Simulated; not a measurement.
# Li2NbO3: one candidate of a structure search, part 2 of 4

Aim: relax a trial structure of Li2NbO3 and see where it ends.

DFT PBE, scalar-relativistic, plane waves, PAW. The steps go on from the part before.

## (3) Coarse relaxation

File input.yaml:

```yaml
crystal:
  lattice:
    - [1.79346885, 1.03545972, 5.6512434]
    - [-1.79346885, 1.03545972, 5.6512434]
    - [0.0, -2.07091944, 5.6512434]
  atoms:
    - { symbol: Li, position: [0.85447465, 0.85447465, 0.85447465] }
    - { symbol: Li, position: [0.14552535, 0.14552535, 0.14552535] }
    - { symbol: Nb, position: [0.5, 0.5, 0.5] }
    - { symbol: O, position: [0.25328113, 0.25328113, 0.25328113] }
    - { symbol: O, position: [0.74671887, 0.74671887, 0.74671887] }
    - { symbol: O, position: [0.0, 0.0, 0.0] }
basis:
  ecutwfc: 420
kpoints:
  mp_grid: { grid: [6, 6, 6] }
hamiltonian:
  xc: pbe
scf:
  occupations: { method: gaussian, width: 0.1 }
  lower_state_search: "off"
output:
  forces: true
  stress: true
  eigenvalues: true
  populations: true
magnetization:
  spin_polarized: true
relax:
  adjacent_minimum: "off"
  f_tol: 0.04
  max_steps: 70
  cell: { stress_tol: 0.4 }
```

The run is started by

```console
$ dft run input.yaml --threads 1 --pin off --max-ram 2560MiB --backend cpu --events-out ev --progress --plain --runs-dir out
```

Log:

```text
Warning: RAYON_NUM_THREADS=1 ignored (pool sized by the plan → 1); use --threads N
basis.fft_grid_basis auto: the FFT boxes are laid along the combinations [[1, 0, -1], [0, 1, -1], [0, 0, 1]] of the cell's own vectors, 3.587, 3.587 and 6.019 Å long. The dense box has 24×24×45 points. Along the cell's own vectors, as sized, it would have 45×45×45, 3.52 times as many. Of the 12 symmetry operations that the crystal satisfies within crystal.symmetry.tolerance (time reversal apart; of a slab, those that keep its plane) the dense box along the cell's own vectors carries 12, and the one as laid loses 8 of those. basis.fft_grid_basis: typed keeps the cell's own vectors: state it where this run's energies or levels are differenced outside the engine with another run's, or held beside a run that keeps those vectors.
band count auto-derived: 26 (N_el = 37.0; filled up to band 19; 25 by the electrons, moments and atoms)
Engine: dft, x86_64-unknown-linux-gnu
Pseudopotentials: kind: paw
Pseudopotential: Li, paw, valence charge 3, recommended cutoff 420 eV (normal), Li.paw
Pseudopotential: Nb, paw, valence charge 13, recommended cutoff 420 eV (normal), Nb.paw
Pseudopotential: O, paw, valence charge 6, recommended cutoff 420 eV (normal), O.paw
Functional definition: PBE
  parameter kappa = 0.804
  parameter beta = 0.06672455060314922
  exchange = pbe_x(kappa = kappa, mu = beta*pi^2/3)
  correlation = pbe_c(beta = beta)
Crystal: 6 atoms, lattice volume = 62.968 Å³
Basis set: ecut = 420 eV, 1207 PW (Γ), FFT grids on a1−a3, a2−a3, a3, exchange–correlation on 48×48×90 points (8 copies of the dense FFT grid, shifted against one another)
Bands: 26, of which v1, the nominal top of the filled ones, is band 19 counted from 1 (18 counted from 0)
Symmetry: 12 space group operations
Space group: R-3m (ITA 166), of the structure as read, at distance tolerance 4.0e-5 Å
k-points: 32 of 216
Non-local potential: Li, projectors of the file, l = 0: 3, l = 1: 2, l = 2: 1
Non-local potential: Nb, projectors of the file, l = 0: 3, l = 1: 2, l = 2: 2, l = 3: 1
Non-local potential: O, projectors of the file, l = 0: 2, l = 1: 2, l = 2: 1
PAW form: soft (Blöchl's): semilocal exchange-correlation on the pseudo side does not see the compensation charge
PAW one-centre angular grid: Li, 110 points (default); XC on 64 Gauss nodes
PAW one-centre angular grid: Nb, 590 points (default); XC on 64 Gauss nodes
PAW one-centre angular grid: O, 110 points (default); XC on 64 Gauss nodes
Initial density: superposition of atomic densities (chi_scale 0.1, normalization cell, long waves kept (reshape's long-wave potential 0.58 eV rms))
Initial wavefunctions: pseudopotential atomic-orbital guess
Functional: x = pbe(κ = 0.804, μ = 0.2195149727645171), c = pbe(β = 0.06672455060314922)
SCF iter   1: F=—  HF=-6694.650719 eV  |F-HF|=—  |Δ(HF+E_count)|=         —  Δρ=2.28e-1 (↑2.28e-1 ↓2.28e-1)  dr2=3.75e2  dr2_m=0.00e0  M=0.000 μB ∫|m|=0.000 μB  β_m=0.30  ethr=3.10e-3  ⟨swp⟩=8.3  Hψ=4972  notcnv=0  defer=2
preconditioner: auto → Kerker (q_TF=auto, 2.497 Å⁻¹)  [metal: Δε(μ)=0.006 eV  Ē_g=10.061 eV  σ=0.100 eV  W_gap=0.04  n_scr=16 (ndim 8)  ℏωp=23.4 eV  f_vac=0.000  D(μ)=7.20/eV (n_scr^D=104)]
spin=Collinear: Kerker preconditioning applied to the charge; magnetization (m = ρ↑ − ρ↓) channel mixes plain (no charge-response kernel on spin).
SCF iter   2: F=—  HF=-6655.042918 eV  |F-HF|=—  |Δ(HF+E_count)|=    3.96e1  Δρ=5.79e-2 (↑5.79e-2 ↓5.79e-2)  dr2=1.94e1  dr2_m=0.00e0  M=0.000 μB ∫|m|=0.000 μB  β_m=0.30  ethr=3.10e-3  ⟨swp⟩=4.0  Hψ=2521  notcnv=0  defer=65
SCF iter   3: F=—  HF=-6652.993764 eV  |F-HF|=—  |Δ(HF+E_count)|=    2.05e0  Δρ=3.98e-2 (↑3.98e-2 ↓3.98e-2)  dr2=1.11e1  dr2_m=0.00e0  M=0.000 μB ∫|m|=0.000 μB  β_m=0.55  ethr=3.10e-3  ⟨swp⟩=2.5  Hψ=1634  notcnv=0  defer=53
SCF iter   4: F=—  HF=-6651.554851 eV  |F-HF|=—  |Δ(HF+E_count)|=    1.44e0  Δρ=8.05e-2 (↑8.05e-2 ↓8.05e-2)  dr2=1.70e1  dr2_m=0.00e0  M=0.000 μB ∫|m|=0.000 μB  β_m=0.42  ethr=3.10e-3  ⟨swp⟩=3.6  Hψ=2057  notcnv=0  defer=53
SCF iter   5: F=—  HF=-6650.774914 eV  |F-HF|=—  |Δ(HF+E_count)|=   7.80e-1  Δρ=7.75e-2 (↑7.75e-2 ↓7.75e-2)  dr2=3.61e1  dr2_m=0.00e0  M=0.000 μB ∫|m|=0.000 μB  β_m=0.37  ethr=3.10e-3  ⟨swp⟩=3.0  Hψ=1700  notcnv=0  defer=62
SCF iter   6: F=—  HF=-6651.453052 eV  |F-HF|=—  |Δ(HF+E_count)|=   6.78e-1  Δρ=7.76e-2 (↑7.76e-2 ↓7.76e-2)  dr2=2.86e1  dr2_m=0.00e0  M=0.000 μB ∫|m|=0.000 μB  β_m=0.39  ethr=3.10e-3  ⟨swp⟩=3.4  Hψ=1652  notcnv=0  defer=35
SCF iter   7: F=—  HF=-6650.577934 eV  |F-HF|=—  |Δ(HF+E_count)|=   8.75e-1  Δρ=6.10e-2 (↑6.10e-2 ↓6.10e-2)  dr2=1.88e1  dr2_m=0.00e0  M=0.000 μB ∫|m|=0.000 μB  β_m=0.69  ethr=3.10e-3  ⟨swp⟩=1.5  Hψ=1046  notcnv=0  defer=40
SCF iter   8: F=—  HF=-6646.721148 eV  |F-HF|=—  |Δ(HF+E_count)|=    3.86e0  Δρ=1.35e-1 (↑1.02e-1 ↓1.35e-1)  dr2=9.27e0  dr2_m=7.32e0  M=6.166 μB ∫|m|=6.166 μB  ethr=3.10e-3  ⟨swp⟩=2.0  Hψ=993  notcnv=0  defer=45
Mixer restart at iter 8: flushing history
SCF iter   9: F=—  HF=-6651.310276 eV  |F-HF|=—  |Δ(HF+E_count)|=         —  Δρ=5.58e-2 (↑3.05e-2 ↓5.58e-2)  dr2=8.61e0  dr2_m=3.08e-1  M=5.000 μB ∫|m|=5.013 μB  β_m=0.69  ethr=3.10e-3  ⟨swp⟩=4.3  Hψ=4328  notcnv=0  defer=40
SCF iter  10: F=—  HF=-6652.928224 eV  |F-HF|=—  |Δ(HF+E_count)|=    1.62e0  Δρ=1.81e-1 (↑7.56e-2 ↓1.81e-1)  dr2=4.40e1  dr2_m=4.93e0  M=1.011 μB ∫|m|=1.369 μB  β_m=0.28  ethr=3.10e-3  ⟨swp⟩=3.0  Hψ=3573  notcnv=0  defer=88  recentre
SCF iter  11: F=—  HF=-6651.028851 eV  |F-HF|=—  |Δ(HF+E_count)|=    1.90e0  Δρ=4.24e-2 (↑2.35e-2 ↓4.24e-2)  dr2=5.51e0  dr2_m=1.50e-1  M=5.000 μB ∫|m|=5.009 μB  β_m=0.27  ethr=3.10e-3  ⟨swp⟩=2.9  Hψ=3330  notcnv=0  defer=122
SCF iter  12: F=—  HF=-6650.679346 eV  |F-HF|=—  |Δ(HF+E_count)|=   3.50e-1  Δρ=2.59e-2 (↑9.84e-3 ↓2.59e-2)  dr2=3.67e-1  dr2_m=1.27e-1  M=4.460 μB ∫|m|=4.481 μB  β_m=0.68  ethr=3.10e-3  ⟨swp⟩=2.2  Hψ=2478  notcnv=0  defer=100
SCF iter  13: F=—  HF=-6650.768590 eV  |F-HF|=—  |Δ(HF+E_count)|=   8.92e-2  Δρ=1.10e-2 (↑4.23e-3 ↓1.10e-2)  dr2=8.71e-2  dr2_m=2.46e-2  M=4.360 μB ∫|m|=4.387 μB  β_m=0.84  ethr=9.93e-4  ⟨swp⟩=2.0  Hψ=2389  notcnv=0  defer=105
SCF iter  14: F=—  HF=-6650.776762 eV  |F-HF|=—  |Δ(HF+E_count)|=   8.17e-3  Δρ=3.29e-3 (↑2.29e-3 ↓3.29e-3)  dr2=4.10e-2  dr2_m=1.15e-3  M=4.363 μB ∫|m|=4.387 μB  β_m=0.92  ethr=2.35e-4  ⟨swp⟩=2.0  Hψ=3041  notcnv=0  defer=105
SCF iter  15: F=—  HF=-6650.774649 eV  |F-HF|=—  |Δ(HF+E_count)|=   2.11e-3  Δρ=3.94e-3 (↑1.47e-3 ↓3.94e-3)  dr2=9.78e-3  dr2_m=2.56e-3  M=4.344 μB ∫|m|=4.367 μB  β_m=0.85  ethr=1.11e-4  ⟨swp⟩=1.1  Hψ=1640  notcnv=0  defer=105
SCF iter  16: F=—  HF=-6650.775860 eV  |F-HF|=—  |Δ(HF+E_count)|=   1.21e-3  Δρ=1.35e-3 (↑5.86e-4 ↓1.35e-3)  dr2=1.81e-3  dr2_m=2.18e-4  M=4.317 μB ∫|m|=4.340 μB  β_m=0.83  ethr=2.64e-5  ⟨swp⟩=1.6  Hψ=2007  notcnv=0  defer=105
SCF iter  17: F=—  HF=-6650.775931 eV  |F-HF|=—  |Δ(HF+E_count)|=   7.13e-5  Δρ=1.23e-3 (↑4.83e-4 ↓1.23e-3)  dr2=4.26e-4  dr2_m=2.31e-4  M=4.323 μB ∫|m|=4.346 μB  β_m=0.80  ethr=4.88e-6  ⟨swp⟩=2.0  Hψ=2063  notcnv=0  defer=105
SCF iter  18: F=—  HF=-6650.776134 eV  |F-HF|=—  |Δ(HF+E_count)|=   2.03e-4  Δρ=6.96e-4 (↑3.93e-4 ↓6.96e-4)  dr2=5.28e-4  dr2_m=1.22e-4  M=4.311 μB ∫|m|=4.335 μB  β_m=0.90  ethr=1.15e-6  ⟨swp⟩=2.0  Hψ=2343  notcnv=0  defer=105
SCF iter  19: F=—  HF=-6650.776144 eV  |F-HF|=—  |Δ(HF+E_count)|=   9.70e-6  Δρ=3.17e-4 (↑2.40e-4 ↓3.17e-4)  dr2=1.46e-4  dr2_m=2.27e-5  M=4.308 μB ∫|m|=4.331 μB  β_m=0.95  ethr=1.15e-6  ⟨swp⟩=1.0  Hψ=1568  notcnv=0  defer=105
SCF iter  20: F=—  HF=-6650.776143 eV  |F-HF|=—  |Δ(HF+E_count)|=   7.12e-7  Δρ=1.07e-4 (↑1.04e-4 ↓1.07e-4)  dr2=4.84e-6  dr2_m=4.58e-6  M=4.305 μB ∫|m|=4.329 μB  β_m=0.98  ethr=3.94e-7  ⟨swp⟩=1.3  Hψ=1581  notcnv=0  defer=105
SCF iter  21: F=—  HF=-6650.776183 eV  |F-HF|=—  |Δ(HF+E_count)|=   4.00e-5  Δρ=1.16e-4 (↑1.16e-4 ↓1.09e-4)  dr2=1.97e-5  dr2_m=4.61e-6  M=4.298 μB ∫|m|=4.322 μB  β_m=0.98  ethr=1.31e-8  ⟨swp⟩=2.0  Hψ=2766  notcnv=0  defer=105
SCF iter  22: F=—  HF=-6650.776208 eV  |F-HF|=—  |Δ(HF+E_count)|=   2.52e-5  Δρ=7.60e-5 (↑7.60e-5 ↓5.64e-5)  dr2=3.95e-6  dr2_m=1.58e-6  M=4.265 μB ∫|m|=4.288 μB  β_m=0.99  ethr=1.31e-8  ⟨swp⟩=3.2  Hψ=3597  notcnv=0  defer=105
SCF iter  23: F=—  HF=-6650.776225 eV  |F-HF|=—  |Δ(HF+E_count)|=   1.64e-5  Δρ=5.88e-5 (↑5.88e-5 ↓5.69e-5)  dr2=5.73e-6  dr2_m=1.07e-6  M=4.241 μB ∫|m|=4.265 μB  β_m=0.38  ethr=1.07e-8  ⟨swp⟩=3.2  Hψ=3240  notcnv=0  defer=105
SCF iter  24: F=—  HF=-6650.776234 eV  |F-HF|=—  |Δ(HF+E_count)|=   9.37e-6  Δρ=2.76e-5 (↑2.76e-5 ↓2.59e-5)  dr2=2.30e-7  dr2_m=3.38e-7  M=4.223 μB ∫|m|=4.247 μB  β_m=0.83  ethr=1.07e-8  ⟨swp⟩=2.6  Hψ=2967  notcnv=0  defer=105
SCF iter  25: F=—  HF=-6650.776250 eV  |F-HF|=—  |Δ(HF+E_count)|=   1.60e-5  Δρ=2.95e-5 (↑2.95e-5 ↓2.20e-5)  dr2=4.33e-7  dr2_m=3.32e-7  M=4.183 μB ∫|m|=4.207 μB  β_m=0.78  ethr=2.70e-10  ⟨swp⟩=13.1  Hψ=10903  notcnv=0
SCF iter  26: F=—  HF=-6650.776263 eV  |F-HF|=—  |Δ(HF+E_count)|=   1.35e-5  Δρ=2.94e-5 (↑2.94e-5 ↓2.29e-5)  dr2=6.32e-7  dr2_m=3.03e-7  M=4.146 μB ∫|m|=4.171 μB  β_m=0.69  ethr=6.21e-10  ⟨swp⟩=4.0  Hψ=4541  notcnv=0
SCF iter  27: F=—  HF=-6650.776276 eV  |F-HF|=—  |Δ(HF+E_count)|=   1.21e-5  Δρ=2.33e-5 (↑2.33e-5 ↓1.98e-5)  dr2=1.65e-7  dr2_m=2.33e-7  M=4.113 μB ∫|m|=4.137 μB  β_m=0.98  ethr=6.21e-10  ⟨swp⟩=4.0  Hψ=4464  notcnv=0
SCF iter  28: F=—  HF=-6650.776284 eV  |F-HF|=—  |Δ(HF+E_count)|=   8.54e-6  Δρ=4.86e-5 (↑3.09e-5 ↓4.86e-5)  dr2=2.85e-6  dr2_m=5.12e-7  M=4.089 μB ∫|m|=4.114 μB  β_m=0.05  ethr=2.70e-10  ⟨swp⟩=9.7  Hψ=9345  notcnv=0  recentre
SCF iter  29: F=—  HF=-6650.776280 eV  |F-HF|=—  |Δ(HF+E_count)|=   4.42e-6  Δρ=2.33e-5 (↑2.33e-5 ↓1.95e-5)  dr2=1.46e-7  dr2_m=2.26e-7  M=4.101 μB ∫|m|=4.126 μB  β_m=0.10  ethr=4.46e-10  ⟨swp⟩=3.1  Hψ=3920  notcnv=0
SCF iter  30: F=—  HF=-6650.776289 eV  |F-HF|=—  |Δ(HF+E_count)|=   9.75e-6  Δρ=2.47e-5 (↑2.45e-5 ↓2.47e-5)  dr2=7.14e-7  dr2_m=2.07e-7  M=4.071 μB ∫|m|=4.096 μB  β_m=0.09  ethr=2.70e-10  ⟨swp⟩=8.6  Hψ=9290  notcnv=0  recentre
SCF iter  31: F=—  HF=-6650.776292 eV  |F-HF|=—  |Δ(HF+E_count)|=   2.07e-6  Δρ=1.96e-5 (↑1.49e-5 ↓1.96e-5)  dr2=2.91e-7  dr2_m=1.16e-7  M=4.063 μB ∫|m|=4.088 μB  β_m=0.28  ethr=3.94e-10  ⟨swp⟩=3.1  Hψ=3573  notcnv=0
SCF iter  32: F=—  HF=-6650.776294 eV  |F-HF|=—  |Δ(HF+E_count)|=   2.65e-6  Δρ=1.42e-4 (↑9.67e-5 ↓1.42e-4)  dr2=2.16e-5  dr2_m=2.98e-6  M=3.994 μB ∫|m|=4.019 μB  β_m=0.45  ethr=3.94e-10  ⟨swp⟩=4.5  Hψ=5010  notcnv=0  recentre
SCF iter  33: F=—  HF=-6650.776296 eV  |F-HF|=—  |Δ(HF+E_count)|=   1.74e-6  Δρ=1.11e-5 (↑1.11e-5 ↓1.04e-5)  dr2=1.76e-7  dr2_m=2.90e-8  M=4.038 μB ∫|m|=4.063 μB  β_m=0.62  ethr=3.94e-10  ⟨swp⟩=4.1  Hψ=4726  notcnv=0
SCF iter  34: F=—  HF=-6650.776296 eV  |F-HF|=—  |Δ(HF+E_count)|=   4.74e-7  Δρ=1.35e-5 (↑7.84e-6 ↓1.35e-5)  dr2=1.01e-7  dr2_m=3.80e-8  M=4.018 μB ∫|m|=4.043 μB  β_m=0.76  ethr=2.70e-10  ⟨swp⟩=9.2  Hψ=9094  notcnv=0
iter 35 did not close the SCF: its close was put off until two iterations running show no level that it waits for move by more than its bar (scf_convergence_deferred on its scf_iter line)
SCF iter  35: F=-6650.776296 eV  HF=-6650.776296 eV  |F-HF|=2.86e-8  |Δ(HF+E_count)|=   1.12e-7  Δρ=7.28e-6 (↑7.28e-6 ↓7.16e-6)  dr2=6.15e-8  dr2_m=9.39e-9  M=4.031 μB ∫|m|=4.055 μB  β_m=0.65  ethr=2.70e-10  ⟨swp⟩=7.9  Hψ=8373  notcnv=0
SCF iter  36: F=-6650.776297 eV  HF=-6650.776297 eV  |F-HF|=1.43e-8  |Δ(HF+E_count)|=   8.39e-8  Δρ=4.82e-6 (↑4.02e-6 ↓4.82e-6)  dr2=2.60e-8  dr2_m=3.26e-9  M=4.028 μB ∫|m|=4.053 μB  ethr=1.66e-10  ⟨swp⟩=3.8  Hψ=7188  notcnv=0
SCF 1 converged in 36 iterations: F = -6650.776297 eV  dr2 = 2.60e-8
relax step   1: F+E_penalty+E_count = -6650.77629655 eV  Δ(F+E_penalty+E_count) = +0.000e0 eV  max|allowed force component| = 4.361e0 eV/Å  Δτ_max = 0.0000 Å  P = +15.202 GPa  Ω = 62.968 Å³  (36 SCF iters, dr2 threshold 1.00e-7 eV, accepted)
[... from here on, the SCF cycles and remarks between the steps are left out, and one step in 5 is shown ...]
relax step   2: F+E_penalty+E_count = -6654.72387026 eV  Δ(F+E_penalty+E_count) = -3.948e0 eV  max|allowed force component| = 4.287e0 eV/Å  Δτ_max = 0.1986 Å  P = +8.688 GPa  Ω = 65.236 Å³  energy of the carried Pulay correction = -8.577e-3 eV  (12 SCF iters, dr2 threshold 6.00e-7 eV, accepted)
relax step   5: F+E_penalty+E_count = -6660.96228612 eV  Δ(F+E_penalty+E_count) = -1.562e0 eV  max|allowed force component| = 1.667e0 eV/Å  Δτ_max = 0.1949 Å  P = +0.356 GPa  Ω = 66.732 Å³  energy of the carried Pulay correction = -1.407e-2 eV  (17 SCF iters, dr2 threshold 6.00e-7 eV, accepted)
relax step  10: F+E_penalty+E_count = -6663.37079836 eV  Δ(F+E_penalty+E_count) = -3.006e-1 eV  max|allowed force component| = 1.388e-1 eV/Å  Δτ_max = 0.0732 Å  P = -0.588 GPa  Ω = 73.003 Å³  energy of the carried Pulay correction = -3.579e-2 eV  (13 SCF iters, dr2 threshold 6.00e-7 eV, accepted)
relax step  15: F+E_penalty+E_count = -6664.70824219 eV  Δ(F+E_penalty+E_count) = +1.458e-2 eV  max|allowed force component| = 4.232e-1 eV/Å  Δτ_max = 0.0353 Å  P = -2.392 GPa  Ω = 59.416 Å³  energy of the carried Pulay correction = +1.407e-2 eV  (14 SCF iters, dr2 threshold 6.00e-7 eV, rejected (line search))
relax step  20: F+E_penalty+E_count = -6666.05637382 eV  Δ(F+E_penalty+E_count) = -3.692e-1 eV  max|allowed force component| = 6.459e-2 eV/Å  Δτ_max = 0.0186 Å  P = +8.748 GPa  Ω = 59.830 Å³  energy of the carried Pulay correction = -3.208e-3 eV  (13 SCF iters, dr2 threshold 6.00e-7 eV, accepted)
relax step  25: F+E_penalty+E_count = -6666.52046580 eV  Δ(F+E_penalty+E_count) = -7.725e-2 eV  max|allowed force component| = 1.649e-2 eV/Å  Δτ_max = 0.0000 Å  P = +1.378 GPa  Ω = 62.732 Å³  stress off target by 3.66e0 GPa  SCF on the basis re-selected at this cell (its energy is not comparable with the rows above)  (9 SCF iters)
relax step  28: F+E_penalty+E_count = -6666.53074047 eV  Δ(F+E_penalty+E_count) = -3.470e-3 eV  max|allowed force component| = 2.431e-2 eV/Å  Δτ_max = 0.0000 Å  P = -0.107 GPa  Ω = 63.528 Å³  stress off target by 1.47e-1 GPa  SCF on the basis re-selected at this cell (its energy is not comparable with the rows above)  (6 SCF iters)
[... 1 line left out ...]
SCF converged after 6 iterations
Magnetization: 1.1410 μB (19.0705 up, 17.9295 down)
Absolute magnetization: 1.1863 μB (∫|ρ↑−ρ↓|, with the PAW one-centre terms)
Spin contamination: 0.0254 ħ² per cell (⟨S²⟩ above its minimum at these occupations)
Per-site moments (μB) at R_I (Å): [(-0.002202287493003899, 0.737713221896432), (-0.0022022874930038142, 0.7377132218964304), (0.027808087994418754, 0.8983266023387958), (0.005140119952229687, 0.8482094941017593), (0.005140119952229782, 0.8482094941017619), (0.8942966653316561, 0.7377132218964304)]
Free energy (F): -6666.530740 eV
Harris-Foulkes:  -6666.530740 eV  (|F-HF|=8.04e-9)
Internal energy: -6666.515946 eV  (E = F + TS)
E sigma→0 (E₀):  -6666.523343 eV
Entropy (-TS):   -0.014795 eV (-2.466 meV/atom)
Fermi energy:    8.236261 eV
--- Per-component energies (eV) ---
  E_band       = -357.524173
  E_kinetic    = 963.487259
  E_local      = -3220.210110  (includes V_loc(G=0)·N_el)
  E_nonlocal   = 197.664000
  E_hartree    = 1231.993008
  E_xc         = -419.057930
  E_vxc        = -523.919457  (∫ρ·V_xc dr)
  E_paw        = -3588.599779  (= ΣΔE_a)
  E_vpaw       = -238.539107  (= ΣTr[D̂ρ^β])
  E_aug_tail   = 0.007332  (compensation charges beyond the density's cutoff)
  E_ewald      = -1831.799725
  E_smearing   = -0.014795  (= −TS)
  E_closure    = 0.000000  (closes the sum)
  Σ components = -6666.530740   (vs F -6666.530740, Δ=0.00e0)
--- Forces (eV/Å), atoms counted from 1 ---
  atom   1  Li     0.00000000     0.00000000     0.00224086
  atom   2  Li    -0.00000000    -0.00000000    -0.00224086
  atom   3  Nb     0.00000000     0.00000000     0.00000000
  atom   4  O      0.00000000    -0.00000000    -0.02430525
  atom   5  O      0.00000000     0.00000000     0.02430525
  atom   6  O     -0.00000000     0.00000000    -0.00000000
  max |Σ_I F_I| component: 6.94e-18 eV/Å
--- Stress (GPa, compression-positive) ---
       -0.147007       0.000000      -0.000000
        0.000000      -0.147007       0.000000
       -0.000000       0.000000      -0.026324
  P = ⅓ Tr σ = -0.1068 GPa (-1.068 kbar)
--- Band table (eV; the first three rows and the last of 64) ---
[... 4 lines left out ...]
--- Relaxed structure (25 steps of the walk, 24 accepted, 3 SCFs on fresh bases) ---
  F+E_penalty+E_count = -6666.53074047 eV   max|allowed force component| = 2.431e-2 eV/Å   (the final SCF, on the basis selected at the relaxed cell)
  cell:  # Å, volume = 63.5280 Å³
    - [1.4455870019538553, 0.8346100447150832, 8.775791838248313]
    - [-1.4455870019538553, 0.8346100447150832, 8.775791838248313]
    - [1.4816052601518451e-34, -1.6692200894301636, 8.775791838248313]
  atoms:
    - { symbol: Li, position: [0.9320708709288443, 0.9320708709288443, 0.9320708709288442] }
    - { symbol: Li, position: [0.06792912907115564, 0.06792912907115564, 0.0679291290711557] }
    - { symbol: Nb, position: [0.5000000000000001, 0.5000000000000001, 0.5] }
    - { symbol: O, position: [0.2197937077422951, 0.2197937077422951, 0.2197937077422951] }
    - { symbol: O, position: [0.7802062922577053, 0.7802062922577053, 0.7802062922577051] }
    - { symbol: O, position: [-2.5494994965624404e-18, -2.549499496562441e-18, -2.54949949656244e-18] }
--- Löwdin populations: 6 sites ---
  site symbol       q [e]    m [muB]
     0     Li      2.2517    -0.0109
     1     Li      2.2517    -0.0109
     2     Nb     12.1158     0.0507
     3      O      6.7715     0.0053
     4      O      6.7715     0.0053
     5      O      6.6346     1.1162
  spilling = 0.005497 (of n_electrons = 37.000000)
```

It took 6.5 min on 1 thread of AMD EPYC (Zen 3), shared host; peak memory 0.42 GiB.

Relaxation path:

| step | energy from step 1 (eV/cell) | largest force component (eV/Å) | pressure (GPa) | volume (Å³) |
| --- | --- | --- | --- | --- |
| 1 | 0.0000 | 4.3612 | 15.20 | 62.97 |
| 2 | -3.9476 | 4.2874 | 8.69 | 65.24 |
| 3 | -6.6790 | 4.0858 | 3.51 | 66.11 |
| 4 | -8.6242 | 3.0012 | 1.60 | 66.18 |
| 5 | -10.1860 | 1.6669 | 0.36 | 66.73 |
| 6 | -11.1894 | 0.4156 | 5.35 | 67.45 |
| 7 | -11.5946 | 0.7803 | 3.49 | 70.38 |
| 8 | -11.9672 | 0.4016 | 1.66 | 72.29 |
| 9 | -12.2939 | 0.3893 | 1.53 | 72.66 |
| 10 | -12.5945 | 0.1388 | -0.59 | 73.00 |
| 11 | -12.8735 | 0.8816 | 2.40 | 70.21 |
| 12 | -13.3786 | 0.5302 | -4.76 | 67.48 |
| 13 | -13.8827 | 0.4537 | -5.22 | 61.80 |
| 14 | -13.9465 | 0.4382 | 1.20 | 58.00 |
| 15 | -13.9319 | 0.4232 | -2.39 | 59.42 |
| 16 | -13.9444 | 0.4312 | 0.73 | 59.38 |
| 17 | -13.9610 | 0.1796 | 0.53 | 59.13 |
| 18 | -13.9631 | 0.0019 | -0.02 | 59.14 |
| 19 | -14.9109 | 0.0127 | 11.83 | 59.14 |
| 20 | -15.2801 | 0.0646 | 8.75 | 59.83 |
| 21 | -15.5230 | 0.0238 | 4.43 | 61.28 |
| 22 | -15.6506 | 0.0545 | 2.08 | 61.81 |
| 23 | -15.6659 | 0.0548 | -0.14 | 62.85 |
| 24 | -15.6669 | 0.0188 | -0.09 | 62.73 |
| 25 | -15.7442 | 0.0165 | 1.38 | 62.73 |
| 26 | -15.7518 | 0.0098 | 0.47 | 63.22 |
| 27 | -15.7510 | 0.0244 | -0.13 | 63.53 |
| 28 | -15.7544 | 0.0243 | -0.11 | 63.53 |

Step 1 is the start. Steps 19, 25, 28 each repeat the geometry before them on a plane-wave basis chosen anew, so the energy can jump there without any move. Step 15 was tried and not accepted.

Lengths and angles in the start's conventional setting:

|  | before | after | change |
| --- | --- | --- | --- |
| a (Å) | 3.587 | 2.891 | -19.4 % |
| b (Å) | 3.587 | 2.891 | -19.4 % |
| c (Å) | 16.954 | 26.327 | +55.3 % |
| volume (Å³/atom) | 10.49 | 10.59 | +0.9 % |
| shortest distance (Å) | 1.827 | 1.788 | -2.1 % |
| space group (0.01 Å) | R-3m | R-3m | same |

Forces and stress were held to the start's 12 operations: a distortion of lower symmetry was not tested.

By site:

```
atom  moment in the atom's sphere (μB)  Löwdin electrons
 Li1                              0.00              2.25
 Li2                              0.00              2.25
 Nb3                              0.03             12.12
  O4                              0.01              6.77
  O5                              0.01              6.77
  O6                              0.89              6.63
```

The Löwdin counts miss 0.20 of the 37 electrons, which the atomic orbitals do not span, so they are no charges.

(Continued in part 3 of 4.)
